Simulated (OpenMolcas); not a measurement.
# Sm²⁺ among point charges: CASSCF levels and susceptibility

How does a field of 8 point charges split the states of Sm²⁺, and what χT follows?

The numbers are computed with OpenMolcas 26.06 (state-averaged CASSCF, spin-orbit coupling by RASSI with atomic mean-field integrals), except any that are marked as measured or tabulated.

1 further run of the same task is left out (it didn't finish).

## 1. Starting point

```
Species                           : Sm²⁺ (samarium, Z = 62, 60 electrons)
Basis                             : ANO-RCC-VTZP [8s7p5d3f2g1h], 104 functions
Scalar Hamiltonian                : DKH2, point nucleus
Inactive shells                   : 1s 2s 2p 3s 3p 3d 4s 4p 4d 5s 5p
Active space                      : 6 electrons in 7 orbitals (4f)
Some configurations of this space : 4f⁶
Orbitals                          : optimised for the highest spin of each parity, averaged over all roots
```

The outer shells:

4f6
```
4f [↑ ][↑ ][↑ ][↑ ][↑ ][↑ ][  ]
```

The ion sits among 8 point charges of -2 e arranged as a hexagonal bipyramid (D6h), 2.29 Å from the ion, with the axial distance 1.969 Å. The active orbitals were held to one l.

The work runs as a chain of OpenMolcas steps in one folder; each step below is one input file. Labels, J, g values, rates, χT and fits are worked out afterwards by a script from the matrices that RASSI stores. The input lists half of the charges; inversion (Group=XYZ) makes the rest.

## 2. GATEWAY and SEWARD: basis and integrals

Contents of a.inp:

```
&GATEWAY
Coord
1

Sm 0.0 0.0 0.0
Basis=ANO-RCC-VTZP
Group=XYZ
NoMove
AngMom=0.0 0.0 0.0
AMFI
XField
4 Angstrom 0
2.290000 0.000000 0.000000 -2.000000
1.145000 1.983198 0.000000 -2.000000
1.145000 -1.983198 0.000000 -2.000000
0.000000 0.000000 1.969400 -2.000000
&SEWARD
```

Command:

```bash
OMP_NUM_THREADS=1 MOLCAS_MEM=2252 MOLCAS_PROJECT=a pymolcas a.inp > a.log
```

The program printed:

```text
Basis set label: SM.ANO-RCC...8S7P5D3F2G1H.

      Electronic valence basis set:
      ------------------
      Associated Effective Charge  62.000000 au
      Associated Actual Charge     62.000000 au
      Nuclear Model: Point charge

      Shell  nPrim  nBasis  Cartesian Spherical Contaminant
         s      25       8        X
         p      22       7        X
         d      15       5                 X
         f      11       3                 X
         g       4       2                 X
         h       2       1                 X
                  Relativistic Douglas-Kroll-Hess integrals:
                    - DKH order of Hamiltonian: 2
                    - DKH order of Properties : 0
                  Atomic mean-field integrals
```

## 3. CASSCF: septets of even parity, 7 roots

Contents of a.inp:

```
&RASSCF
FileOrb=start.orb
Symmetry=1
Spin=7
nActEl=6 0 0
Inactive=15 12
Ras2=0 7
CIRoot=7 7 1
SDav=7
CIMx=300
Iter=120 100
PrWF=0.3
OrbListing=Nothing
MaxOrb=0
SupSym
0
1
21 13 14 15 16 17 18 19 29 30 31 32 33 34 35 36 37 38 39 40 41 42
>>> COPY $Project.JobIph JOB001
```

start.orb holds the contracted functions of the basis, ordered by shell, or the orbitals of the step before.

The program printed:

```text
Wave function specifications:
      -----------------------------

      Number of closed shell electrons          54
      Number of electrons in active shells       6
      Max number of holes in RAS1 space          0
      Max nr of electrons in RAS3 space          0
      Number of inactive orbitals               27
      Number of active orbitals                  7
      Number of secondary orbitals              70
      Spin quantum number                      3.0
      State symmetry                             1
Orbital specifications:
      -----------------------

      Symmetry species                           1   2
                                                ag  au
      Frozen orbitals                            0   0
      Inactive orbitals                         15  12
      Active orbitals                            0   7
      RAS1 orbitals                              0   0
      RAS2 orbitals                              0   7
      RAS3 orbitals                              0   0
      Secondary orbitals                        36  34
      Deleted orbitals                           0   0
      Number of basis functions                 51  53
      Number of CSFs                             7
      Number of root(s) required                 7
      Iter CI   SX   CI       RASSCF       Energy    max ROT     max BLB   max BLB  Level Ln srch  Step   QN
          iter iter root      energy       change     param      element    value   shift minimum  type update
 Nr of preliminary CI iterations:   1
      Total energies have been shifted. Add               -10000.00 au
        1   1   28    0  -425.57352345    0.00E+00  -3.15E-01*  15  18 1 -7.12E-02*  0.00   0.00    SX    NO
        2   1   16    0  -425.38073432    1.93E-01* -2.74E-01*  11  24 2 -2.17E-01*  0.00   0.00    SX    NO
        3   1   25    0  -425.46162903   -8.09E-02* -2.71E-01*  15  18 1 -2.58E-01*  0.00   0.00    SX    NO
        4   1   13    0  -425.12417526    3.37E-01* -2.58E-01*  14  30 2  3.68E-01*  0.00   0.00    SX    NO
        5   1   23    0  -425.38919208   -2.65E-01* -8.08E-02   15  18 1 -3.34E-01*  0.00   0.60    QN   YES
        6   1   23    0  -425.55946348   -1.70E-01* -1.07E-01*  15  18 1 -9.61E-02*  0.00   1.16    QN   YES
        7   1   23    0  -425.59550218   -3.60E-02* -7.42E-02   12  22 2 -5.25E-02*  0.00   1.07    QN   YES
        8   1   20    0  -425.60205066   -6.55E-03* -5.23E-02   12  25 2 -2.07E-02*  0.00   1.11    QN   YES
        9   1   20    0  -425.60468504   -2.63E-03*  3.41E-02   10  23 2 -2.40E-02*  0.00   1.26    QN   YES
       10   1   18    0  -425.60589841   -1.21E-03*  8.53E-03   10  23 2 -1.14E-02*  0.00   1.05    QN   YES
       11   1   16    0  -425.60622329   -3.25E-04*  2.97E-03   15  38 2  3.01E-03*  0.00   0.99    QN   YES
       12   1   15    0  -425.60625727   -3.40E-05*  1.03E-03   16  39 2  5.89E-04*  0.00   0.93    QN   YES
       13   1   14    0  -425.60625854   -1.27E-06* -4.50E-04   16  39 2 -3.84E-04*  0.00   0.70    QN   YES
       14   1   12    0  -425.60625905   -5.10E-07*  9.67E-05   19  42 2 -5.47E-05   0.00   1.03    QN   YES
       15   1   12    0  -425.60625908   -2.47E-08* -4.85E-05   16  39 2  4.66E-05   0.00   0.78    QN   YES
       16   1   10    0  -425.60625908   -8.02E-09   1.31E-05   19  42 2  8.58E-06   0.00   0.98    QN   YES
      Convergence after 16 iterations
       17   1   10    0  -425.60625908   -1.87E-10   1.31E-05   19  42 2 -4.35E-06   0.00   0.98    QN   YES
      Natural orbitals and occupation numbers for root  1
      sym 2:   1.000000   1.000000   1.000000   1.000000   0.000000   1.000000   1.000000
      Natural orbitals and occupation numbers for root  2
      sym 2:   0.000000   1.000000   1.000000   1.000000   1.000000   1.000000   1.000000
      Natural orbitals and occupation numbers for root  3
      sym 2:   1.000000   1.000000   1.000000  -0.000000   1.000000   1.000000   1.000000
::    RASSCF root number  1 Total energy: -10425.61665364
::    RASSCF root number  2 Total energy: -10425.61497149
::    RASSCF root number  3 Total energy: -10425.60603221
::    RASSCF root number  4 Total energy: -10425.60242047
::    RASSCF root number  5 Total energy: -10425.60242046
::    RASSCF root number  6 Total energy: -10425.60065766
::    RASSCF root number  7 Total energy: -10425.60065766
```

## 4. CASSCF: quintets of even parity, 140 roots

Contents of a.inp:

```
&RASSCF
FileOrb=start.orb
Symmetry=1
Spin=5
nActEl=6 0 0
Inactive=15 12
Ras2=0 7
CIRoot=140 140 1
SDav=140
CIMx=300
Iter=120 100
PrWF=0.3
OrbListing=Nothing
MaxOrb=0
CIOnly
SupSym
0
1
21 13 14 15 16 17 18 19 29 30 31 32 33 34 35 36 37 38 39 40 41 42
>>> COPY $Project.JobIph JOB002
```

The program printed:

```text
Wave function specifications:
      -----------------------------

      Number of closed shell electrons          54
      Number of electrons in active shells       6
      Max number of holes in RAS1 space          0
      Max nr of electrons in RAS3 space          0
      Number of inactive orbitals               27
      Number of active orbitals                  7
      Number of secondary orbitals              70
      Spin quantum number                      2.0
      State symmetry                             1
Orbital specifications:
      -----------------------

      Symmetry species                           1   2
                                                ag  au
      Frozen orbitals                            0   0
      Inactive orbitals                         15  12
      Active orbitals                            0   7
      RAS1 orbitals                              0   0
      RAS2 orbitals                              0   7
      RAS3 orbitals                              0   0
      Secondary orbitals                        36  34
      Deleted orbitals                           0   0
      Number of basis functions                 51  53
      Number of CSFs                           140
      Number of root(s) required               140
      Iter CI   SX   CI       RASSCF       Energy    max ROT     max BLB   max BLB  Level Ln srch  Step   QN
          iter iter root      energy       change     param      element    value   shift minimum  type update
 Nr of preliminary CI iterations:   1
        1   1    0    0-10425.40473595    0.00E+00   0.00E+00   18  34 2 -1.86E-02*  0.00   0.00    SX    NO
      Natural orbitals and occupation numbers for root  1
      sym 2:   0.787339   0.908697   0.872177   0.918476   0.862890   1.004318   0.646103
      Natural orbitals and occupation numbers for root  2
      sym 2:   0.787327   1.003898   0.862920   0.921665   0.646106   0.905928   0.872156
      Natural orbitals and occupation numbers for root  3
      sym 2:   0.826334   0.920899   0.920220   0.653640   0.789185   0.955818   0.933903
::    RASSCF root number  1 Total energy: -10425.50993953
::    RASSCF root number  2 Total energy: -10425.50993953
::    RASSCF root number  3 Total energy: -10425.50752953
::    RASSCF root number  4 Total energy: -10425.50752953
::    RASSCF root number  5 Total energy: -10425.50466110
::    RASSCF root number  6 Total energy: -10425.49883437
::    RASSCF root number  7 Total energy: -10425.49883437
::    RASSCF root number  8 Total energy: -10425.49832953
::    RASSCF root number  9 Total energy: -10425.49819715
::    RASSCF root number 10 Total energy: -10425.49720341
::    RASSCF root number 11 Total energy: -10425.49720341
::    RASSCF root number 12 Total energy: -10425.49475354
::    RASSCF root number 13 Total energy: -10425.49473412
::    RASSCF root number 14 Total energy: -10425.49473412
::    RASSCF root number 15 Total energy: -10425.49375071
::    RASSCF root number 16 Total energy: -10425.49257575
::    RASSCF root number 17 Total energy: -10425.49257575
::    RASSCF root number 18 Total energy: -10425.49166823
::    RASSCF root number 19 Total energy: -10425.49166823
::    RASSCF root number 20 Total energy: -10425.49007764
::    RASSCF root number 21 Total energy: -10425.49007764
::    RASSCF root number 22 Total energy: -10425.48976079
::    RASSCF root number 23 Total energy: -10425.48768784
::    RASSCF root number 24 Total energy: -10425.48691775
::    RASSCF root number 25 Total energy: -10425.48658134
::    RASSCF root number 26 Total energy: -10425.48658133
::    RASSCF root number 27 Total energy: -10425.48609133
::    RASSCF root number 28 Total energy: -10425.48574861
::    RASSCF root number 29 Total energy: -10425.48574861
::    RASSCF root number 30 Total energy: -10425.48446950
```

CIOnly: the orbitals of an earlier block are kept, and only the CI is solved.

## 5. Reference wave functions, triplets of even parity, 162 roots

Contents of a.inp:

```
&RASSCF
FileOrb=start.orb
Symmetry=1
Spin=3
nActEl=6 0 0
Inactive=15 12
Ras2=0 7
CIRoot=162 162 1
SDav=588
CIMx=300
Iter=120 100
PrWF=0.3
OrbListing=Nothing
MaxOrb=0
CIOnly
SupSym
0
1
21 13 14 15 16 17 18 19 29 30 31 32 33 34 35 36 37 38 39 40 41 42
>>> COPY $Project.JobIph JOB003
```

Command:

```bash
OMP_NUM_THREADS=1 MOLCAS_MEM=2252 MOLCAS_PROJECT=a pymolcas a.inp > a.log
```

The program printed:

```text
Wave function specifications:
      -----------------------------

      Number of closed shell electrons          54
      Number of electrons in active shells       6
      Max number of holes in RAS1 space          0
      Max nr of electrons in RAS3 space          0
      Number of inactive orbitals               27
      Number of active orbitals                  7
      Number of secondary orbitals              70
      Spin quantum number                      1.0
      State symmetry                             1
Orbital specifications:
      -----------------------

      Symmetry species                           1   2
                                                ag  au
      Frozen orbitals                            0   0
      Inactive orbitals                         15  12
      Active orbitals                            0   7
      RAS1 orbitals                              0   0
      RAS2 orbitals                              0   7
      RAS3 orbitals                              0   0
      Secondary orbitals                        36  34
      Deleted orbitals                           0   0
      Number of basis functions                 51  53
      Number of CSFs                           588
      Number of root(s) required               162
      Iter CI   SX   CI       RASSCF       Energy    max ROT     max BLB   max BLB  Level Ln srch  Step   QN
          iter iter root      energy       change     param      element    value   shift minimum  type update
 Nr of preliminary CI iterations:   1
        1   1    0    0-10425.39953501    0.00E+00   0.00E+00   18  34 2 -2.17E-02*  0.00   0.00    SX    NO
      Natural orbitals and occupation numbers for root  1
      sym 2:   0.901128   0.939226   0.888088   0.797123   0.632045   0.922325   0.920064
      Natural orbitals and occupation numbers for root  2
      sym 2:   0.893054   0.922169   0.920828   0.797141   0.895480   0.939363   0.631964
      Natural orbitals and occupation numbers for root  3
      sym 2:   0.848969   0.921996   0.916638   0.789182   0.684580   0.921996   0.916638
::    RASSCF root number  1 Total energy: -10425.42461077
::    RASSCF root number  2 Total energy: -10425.42461077
::    RASSCF root number  3 Total energy: -10425.42441873
::    RASSCF root number  4 Total energy: -10425.42342648
::    RASSCF root number  5 Total energy: -10425.42338322
::    RASSCF root number  6 Total energy: -10425.42338322
::    RASSCF root number  7 Total energy: -10425.42328228
::    RASSCF root number  8 Total energy: -10425.42328228
::    RASSCF root number  9 Total energy: -10425.42322301
::    RASSCF root number 10 Total energy: -10425.42129546
::    RASSCF root number 11 Total energy: -10425.42127042
::    RASSCF root number 12 Total energy: -10425.42127042
::    RASSCF root number 13 Total energy: -10425.42107404
::    RASSCF root number 14 Total energy: -10425.42107404
::    RASSCF root number 15 Total energy: -10425.42106422
::    RASSCF root number 16 Total energy: -10425.42096421
::    RASSCF root number 17 Total energy: -10425.42069828
::    RASSCF root number 18 Total energy: -10425.42069828
::    RASSCF root number 19 Total energy: -10425.42034999
::    RASSCF root number 20 Total energy: -10425.42034999
::    RASSCF root number 21 Total energy: -10425.41849808
::    RASSCF root number 22 Total energy: -10425.41849808
::    RASSCF root number 23 Total energy: -10425.41780692
::    RASSCF root number 24 Total energy: -10425.41780687
::    RASSCF root number 25 Total energy: -10425.41738424
::    RASSCF root number 26 Total energy: -10425.41738424
::    RASSCF root number 27 Total energy: -10425.41707974
::    RASSCF root number 28 Total energy: -10425.41705916
::    RASSCF root number 29 Total energy: -10425.41668805
::    RASSCF root number 30 Total energy: -10425.41665947
```

CIOnly: the orbitals of an earlier block are kept, and only the CI is solved.

## 6. CASSCF: singlets of even parity, 162 roots

Contents of a.inp:

```
&RASSCF
FileOrb=start.orb
Symmetry=1
Spin=1
nActEl=6 0 0
Inactive=15 12
Ras2=0 7
CIRoot=162 162 1
SDav=490
CIMx=300
Iter=120 100
PrWF=0.3
OrbListing=Nothing
MaxOrb=0
CIOnly
SupSym
0
1
21 13 14 15 16 17 18 19 29 30 31 32 33 34 35 36 37 38 39 40 41 42
>>> COPY $Project.JobIph JOB004
```

The program printed:

```text
Wave function specifications:
      -----------------------------

      Number of closed shell electrons          54
      Number of electrons in active shells       6
      Max number of holes in RAS1 space          0
      Max nr of electrons in RAS3 space          0
      Number of inactive orbitals               27
      Number of active orbitals                  7
      Number of secondary orbitals              70
      Spin quantum number                      0.0
      State symmetry                             1
Orbital specifications:
      -----------------------

      Symmetry species                           1   2
                                                ag  au
      Frozen orbitals                            0   0
      Inactive orbitals                         15  12
      Active orbitals                            0   7
      RAS1 orbitals                              0   0
      RAS2 orbitals                              0   7
      RAS3 orbitals                              0   0
      Secondary orbitals                        36  34
      Deleted orbitals                           0   0
      Number of basis functions                 51  53
      Number of CSFs                           490
      Number of root(s) required               162
      Iter CI   SX   CI       RASSCF       Energy    max ROT     max BLB   max BLB  Level Ln srch  Step   QN
          iter iter root      energy       change     param      element    value   shift minimum  type update
 Nr of preliminary CI iterations:   1
        1   1    0    0-10425.35191224    0.00E+00   0.00E+00   18  34 2 -2.59E-02*  0.00   0.00    SX    NO
      Natural orbitals and occupation numbers for root  1
      sym 2:   0.776780   1.133189   0.755251   1.067717   0.378623   1.133189   0.755252
      Natural orbitals and occupation numbers for root  2
      sym 2:   0.862181   1.063123   0.576405   0.992494   0.318675   1.199225   0.987898
      Natural orbitals and occupation numbers for root  3
      sym 2:   0.751518   1.164729   1.005960   0.965887   0.704318   1.124225   0.283362
::    RASSCF root number  1 Total energy: -10425.38806942
::    RASSCF root number  2 Total energy: -10425.38794658
::    RASSCF root number  3 Total energy: -10425.38794658
::    RASSCF root number  4 Total energy: -10425.38761894
::    RASSCF root number  5 Total energy: -10425.38761894
::    RASSCF root number  6 Total energy: -10425.38736965
::    RASSCF root number  7 Total energy: -10425.38618825
::    RASSCF root number  8 Total energy: -10425.38538716
::    RASSCF root number  9 Total energy: -10425.38481254
::    RASSCF root number 10 Total energy: -10425.38481254
::    RASSCF root number 11 Total energy: -10425.38361156
::    RASSCF root number 12 Total energy: -10425.38361155
::    RASSCF root number 13 Total energy: -10425.38275363
::    RASSCF root number 14 Total energy: -10425.38255014
::    RASSCF root number 15 Total energy: -10425.38252928
::    RASSCF root number 16 Total energy: -10425.38252928
::    RASSCF root number 17 Total energy: -10425.38150289
::    RASSCF root number 18 Total energy: -10425.38150289
::    RASSCF root number 19 Total energy: -10425.38120976
::    RASSCF root number 20 Total energy: -10425.38117553
::    RASSCF root number 21 Total energy: -10425.38001054
::    RASSCF root number 22 Total energy: -10425.37971181
::    RASSCF root number 23 Total energy: -10425.37971181
::    RASSCF root number 24 Total energy: -10425.37913336
::    RASSCF root number 25 Total energy: -10425.37869005
::    RASSCF root number 26 Total energy: -10425.37869005
::    RASSCF root number 27 Total energy: -10425.37862499
::    RASSCF root number 28 Total energy: -10425.37842905
::    RASSCF root number 29 Total energy: -10425.37842905
::    RASSCF root number 30 Total energy: -10425.37833320
```

CIOnly: the orbitals of an earlier block are kept, and only the CI is solved.

[end of part 1 of 2]

Time and hardware: the OpenMolcas run behind this needed 88 s of wall time on one thread of Arm Neoverse V1. The host was shared with other jobs, which can slow a run.
